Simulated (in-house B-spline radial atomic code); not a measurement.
# Ds⁺: binding energies from hole states, part 2 of 2

How tightly is each shell of Ds⁺ bound, and how much do the other electrons relax when one leaves?

Calculated with an in-house B-spline radial atomic code; Dirac-Coulomb Hartree-Fock. How tightly is each shell of Ds⁺ bound, and how much do the other electrons relax when one leaves? Earlier steps stand in the parts before.

## (5) The 6p1/2 hole

Input settings:

```ini
Z = 110
electrons = 108.0
configuration = 1s2 2s2 2p6 3s2 3p6 3d10 4s2 4p6 4d10 4f14 5s2 5p6 5d10 5f14 6s2 6p-1 6p+4 6d7 7s2
hamiltonian = dirac
method = hf
spin_polarised = False
nucleus = fermi
rms_radius = 6.0522139476378785
mass_number = 282
atomic_mass = 282.166174
speed_of_light = 137.035999084
```

From the record:

```text
{
  "status": "converged",
  "iterations": 10,
  "energy [hartree]": {"total": -45032.1699208, "kinetic": 62913.6245043, "nuclear": -123367.99506, "coulomb": 16071.7170473, "exact_exchange": -649.516412619},
  "breit [hartree]": {"gaunt": 82.53756, "retardation": -8.402491, "frequency_dependence": -2.353935},
  "qed [hartree]": {"self_energy": 78.63233, "uehling": -27.07704, "wichmann_kroll": 1.693525},
  "recoil [hartree]": 0.04333664,
  "total_with_corrections [hartree]": -44907.0966263,
  "orbitals [hartree, bohr; first row names the columns]": [
    ["name", "occ", "eps", "<r>"],
    ["1s1/2", 2.0, -6734.7652, 0.010168],
    ["2s1/2", 2.0, -1365.2362, 0.041707],
    ["2p1/2", 2.0, -1326.4079, 0.032587],
    ["2p3/2", 4.0, -966.60161, 0.04558],
    ["3s1/2", 2.0, -368.35789, 0.11023],
    ["3p1/2", 2.0, -349.9459, 0.10219],
    ["3p3/2", 4.0, -262.71858, 0.12526],
    ["3d3/2", 4.0, -234.44624, 0.10702],
    ["3d5/2", 6.0, -219.27787, 0.11336],
    ["4s1/2", 2.0, -106.67872, 0.2368],
    ["4p1/2", 2.0, -97.758191, 0.23266],
    ["4p3/2", 4.0, -72.875312, 0.27415],
    ["4d3/2", 4.0, -59.055379, 0.26601],
    ["4d5/2", 6.0, -54.937533, 0.27735],
    ["4f5/2", 6.0, -36.804989, 0.25707],
    ["4f7/2", 8.0, -35.61823, 0.26235],
    ["5s1/2", 2.0, -28.537655, 0.47362],
    ["5p1/2", 2.0, -24.533514, 0.4835],
    ["5p3/2", 4.0, -17.612881, 0.56429],
    ["5d3/2", 4.0, -11.726007, 0.60017],
    ["5d5/2", 6.0, -10.719763, 0.62631],
    ["5f5/2", 6.0, -3.7138897, 0.73669],
    ["5f7/2", 8.0, -3.5208209, 0.75514],
    ["6s1/2", 2.0, -5.9485956, 0.98141],
    ["6p1/2", 1.0, -4.5664716, 1.0498],
    ["6p3/2", 4.0, -3.0417077, 1.2777],
    ["6d3/2", 2.8, -1.2867349, 1.6423],
    ["6d5/2", 4.2, -1.2151348, 1.7219],
    ["7s1/2", 2.0, -1.1046251, 2.3352]
  ],
  "sum_r [bohr^k]": {"-1": 1122.267, "1": 56.20557, "2": 64.41173},
  "energy_minus_base [hartree]": 3.84044196,
  "energy_minus_base_with_corrections [hartree]": 3.81801436
}
```

Run time: 3.1 s. Hardware: 1 thread, shared host.

## (6) The 6p3/2 hole

Input settings:

```ini
Z = 110
electrons = 108.0
configuration = 1s2 2s2 2p6 3s2 3p6 3d10 4s2 4p6 4d10 4f14 5s2 5p6 5d10 5f14 6s2 6p-2 6p+3 6d7 7s2
hamiltonian = dirac
method = hf
spin_polarised = False
nucleus = fermi
rms_radius = 6.0522139476378785
mass_number = 282
atomic_mass = 282.166174
speed_of_light = 137.035999084
```

From the record:

```text
{
  "status": "converged",
  "iterations": 10,
  "energy [hartree]": {"total": -45033.57577, "kinetic": 62920.4652904, "nuclear": -123382.981754, "coulomb": 16078.6781907, "exact_exchange": -649.737496937},
  "breit [hartree]": {"gaunt": 82.55282, "retardation": -8.402739, "frequency_dependence": -2.351056},
  "qed [hartree]": {"self_energy": 78.63519, "uehling": -27.07951, "wichmann_kroll": 1.693707},
  "recoil [hartree]": 0.04331263,
  "total_with_corrections [hartree]": -44908.4840484,
  "orbitals [hartree, bohr; first row names the columns]": [
    ["name", "occ", "eps", "<r>"],
    ["1s1/2", 2.0, -6734.6548, 0.010168],
    ["2s1/2", 2.0, -1365.1543, 0.041708],
    ["2p1/2", 2.0, -1326.3321, 0.032587],
    ["2p3/2", 4.0, -966.51944, 0.045581],
    ["3s1/2", 2.0, -368.28367, 0.11023],
    ["3p1/2", 2.0, -349.87986, 0.10218],
    ["3p3/2", 4.0, -262.64292, 0.12526],
    ["3d3/2", 4.0, -234.37445, 0.10702],
    ["3d5/2", 6.0, -219.20402, 0.11336],
    ["4s1/2", 2.0, -106.60496, 0.23681],
    ["4p1/2", 2.0, -97.696365, 0.23263],
    ["4p3/2", 4.0, -72.799541, 0.27418],
    ["4d3/2", 4.0, -58.986581, 0.26602],
    ["4d5/2", 6.0, -54.863881, 0.27735],
    ["4f5/2", 6.0, -36.734195, 0.25708],
    ["4f7/2", 8.0, -35.545565, 0.26236],
    ["5s1/2", 2.0, -28.463621, 0.4737],
    ["5p1/2", 2.0, -24.48281, 0.48295],
    ["5p3/2", 4.0, -17.535207, 0.56522],
    ["5d3/2", 4.0, -11.671169, 0.60138],
    ["5d5/2", 6.0, -10.648752, 0.62659],
    ["5f5/2", 6.0, -3.6661098, 0.73976],
    ["5f7/2", 8.0, -3.4556897, 0.75657],
    ["6s1/2", 2.0, -5.9305375, 0.98093],
    ["6p1/2", 2.0, -4.4890367, 1.053],
    ["6p3/2", 3.0, -3.0250829, 1.2805],
    ["6d3/2", 2.8, -1.3032871, 1.6354],
    ["6d5/2", 4.2, -1.1761894, 1.7489],
    ["7s1/2", 2.0, -1.0986947, 2.3473]
  ],
  "sum_r [bohr^k]": {"-1": 1122.403, "1": 56.14927, "2": 64.43732},
  "energy_minus_base [hartree]": 2.43459278,
  "energy_minus_base_with_corrections [hartree]": 2.43059229
}
```

It took 3.1 s on 1 thread, shared host.

## (7) The 6d hole

Input settings:

```ini
Z = 110
electrons = 108.0
configuration = 1s2 2s2 2p6 3s2 3p6 3d10 4s2 4p6 4d10 4f14 5s2 5p6 5d10 5f14 6s2 6p6 6d6 7s2
hamiltonian = dirac
method = hf
spin_polarised = False
nucleus = fermi
rms_radius = 6.0522139476378785
mass_number = 282
atomic_mass = 282.166174
speed_of_light = 137.035999084
```

From the record:

```text
{
  "status": "converged",
  "iterations": 10,
  "energy [hartree]": {"total": -45035.266227, "kinetic": 62922.3131992, "nuclear": -123396.385842, "coulomb": 16089.1373518, "exact_exchange": -650.330935579},
  "breit [hartree]": {"gaunt": 82.55924, "retardation": -8.404092, "frequency_dependence": -2.3527},
  "qed [hartree]": {"self_energy": 78.63681, "uehling": -27.07919, "wichmann_kroll": 1.693692},
  "recoil [hartree]": 0.04331224,
  "total_with_corrections [hartree]": -44910.1691589,
  "orbitals [hartree, bohr; first row names the columns]": [
    ["name", "occ", "eps", "<r>"],
    ["1s1/2", 2.0, -6734.5343, 0.010168],
    ["2s1/2", 2.0, -1365.0466, 0.041708],
    ["2p1/2", 2.0, -1326.2199, 0.032587],
    ["2p3/2", 4.0, -966.41394, 0.045581],
    ["3s1/2", 2.0, -368.18262, 0.11023],
    ["3p1/2", 2.0, -349.777, 0.10218],
    ["3p3/2", 4.0, -262.54303, 0.12526],
    ["3d3/2", 4.0, -234.27155, 0.10702],
    ["3d5/2", 6.0, -219.10197, 0.11336],
    ["4s1/2", 2.0, -106.50538, 0.23681],
    ["4p1/2", 2.0, -97.593885, 0.23263],
    ["4p3/2", 4.0, -72.701454, 0.27416],
    ["4d3/2", 4.0, -58.88338, 0.26603],
    ["4d5/2", 6.0, -54.7622, 0.27736],
    ["4f5/2", 6.0, -36.631904, 0.25708],
    ["4f7/2", 8.0, -35.443715, 0.26236],
    ["5s1/2", 2.0, -28.367973, 0.47365],
    ["5p1/2", 2.0, -24.380305, 0.48298],
    ["5p3/2", 4.0, -17.441902, 0.56474],
    ["5d3/2", 4.0, -11.568501, 0.60168],
    ["5d5/2", 6.0, -10.550258, 0.62718],
    ["5f5/2", 6.0, -3.5692211, 0.74102],
    ["5f7/2", 8.0, -3.3636378, 0.75876],
    ["6s1/2", 2.0, -5.8920315, 0.98462],
    ["6p1/2", 2.0, -4.4127436, 1.0556],
    ["6p3/2", 4.0, -2.9497202, 1.2863],
    ["6d3/2", 2.4, -1.263869, 1.6557],
    ["6d5/2", 3.6, -1.164572, 1.7584],
    ["7s1/2", 2.0, -1.0813445, 2.368]
  ],
  "sum_r [bohr^k]": {"-1": 1122.525, "1": 55.9144, "2": 63.67217},
  "energy_minus_base [hartree]": 0.744135742,
  "energy_minus_base_with_corrections [hartree]": 0.745481815
}
```

It took 3 s on 1 thread, shared host.

## (8) The 7s hole

Input settings:

```ini
Z = 110
electrons = 108.0
configuration = 1s2 2s2 2p6 3s2 3p6 3d10 4s2 4p6 4d10 4f14 5s2 5p6 5d10 5f14 6s2 6p6 6d7 7s1
hamiltonian = dirac
method = hf
spin_polarised = False
nucleus = fermi
rms_radius = 6.0522139476378785
mass_number = 282
atomic_mass = 282.166174
speed_of_light = 137.035999084
```

From the record:

```text
{
  "status": "converged",
  "iterations": 10,
  "energy [hartree]": {"total": -45035.2998695, "kinetic": 62921.0602548, "nuclear": -123404.614804, "coulomb": 16098.6607978, "exact_exchange": -650.406117821},
  "breit [hartree]": {"gaunt": 82.55741, "retardation": -8.403962, "frequency_dependence": -2.352774},
  "qed [hartree]": {"self_energy": 78.63228, "uehling": -27.07747, "wichmann_kroll": 1.693594},
  "recoil [hartree]": 0.04331212,
  "total_with_corrections [hartree]": -44910.2074698,
  "orbitals [hartree, bohr; first row names the columns]": [
    ["name", "occ", "eps", "<r>"],
    ["1s1/2", 2.0, -6734.4454, 0.010168],
    ["2s1/2", 2.0, -1364.9513, 0.041708],
    ["2p1/2", 2.0, -1326.1265, 0.032587],
    ["2p3/2", 4.0, -966.3195, 0.045581],
    ["3s1/2", 2.0, -368.08824, 0.11023],
    ["3p1/2", 2.0, -349.68354, 0.10218],
    ["3p3/2", 4.0, -262.44997, 0.12526],
    ["3d3/2", 4.0, -234.17848, 0.10702],
    ["3d5/2", 6.0, -219.00894, 0.11336],
    ["4s1/2", 2.0, -106.41186, 0.23681],
    ["4p1/2", 2.0, -97.501939, 0.23263],
    ["4p3/2", 4.0, -72.609254, 0.27416],
    ["4d3/2", 4.0, -58.792229, 0.26602],
    ["4d5/2", 6.0, -54.670899, 0.27736],
    ["4f5/2", 6.0, -36.540207, 0.25708],
    ["4f7/2", 8.0, -35.351981, 0.26236],
    ["5s1/2", 2.0, -28.274606, 0.47369],
    ["5p1/2", 2.0, -24.289946, 0.48296],
    ["5p3/2", 4.0, -17.350185, 0.56466],
    ["5d3/2", 4.0, -11.478126, 0.60159],
    ["5d5/2", 6.0, -10.459338, 0.62712],
    ["5f5/2", 6.0, -3.4789774, 0.74199],
    ["5f7/2", 8.0, -3.2731122, 0.75983],
    ["6s1/2", 2.0, -5.7989003, 0.98841],
    ["6p1/2", 2.0, -4.3352475, 1.0587],
    ["6p3/2", 4.0, -2.8819911, 1.2899],
    ["6d3/2", 2.8, -1.1980952, 1.6769],
    ["6d5/2", 4.2, -1.1000503, 1.7861],
    ["7s1/2", 1.0, -1.0654169, 2.3955]
  ],
  "sum_r [bohr^k]": {"-1": 1122.6, "1": 55.50833, "2": 61.79537},
  "energy_minus_base [hartree]": 0.710493292,
  "energy_minus_base_with_corrections [hartree]": 0.707170863
}
```

Run time: 3.1 s. Hardware: 1 thread, shared host.

## (9) Results

The summary covers parts 1 to 2.

| hole | ΔSCF (eV) | with Breit, QED, recoil (eV) | −ε of the parent (eV) | −ε less ΔSCF (eV) |
| --- | --- | --- | --- | --- |
| 5f5/2 | 78.009 | 78.274 | 84.854 | 6.85 |
| 5f7/2 | 72.641 | 73.007 | 79.250 | 6.61 |
| 6s | 144.11 | 143.37 | 148.11 | 4.00 |
| 6p1/2 | 104.50 | 103.89 | 108.14 | 3.64 |
| 6p3/2 | 66.249 | 66.140 | 68.656 | 2.41 |
| 6d | 20.249 | 20.286 | - | - |
| 7s | 19.334 | 19.243 | 19.799 | 0.47 |

**Reading.** Every ΔSCF value lies below −ε, since the other electrons relax into the hole: by 4.0 eV for 6s and 0.47 eV for 7s. A dash stands where an open shell is averaged over j, so that no single parent level belongs to the hole. Values are for the free ion, measured from the vacuum level.
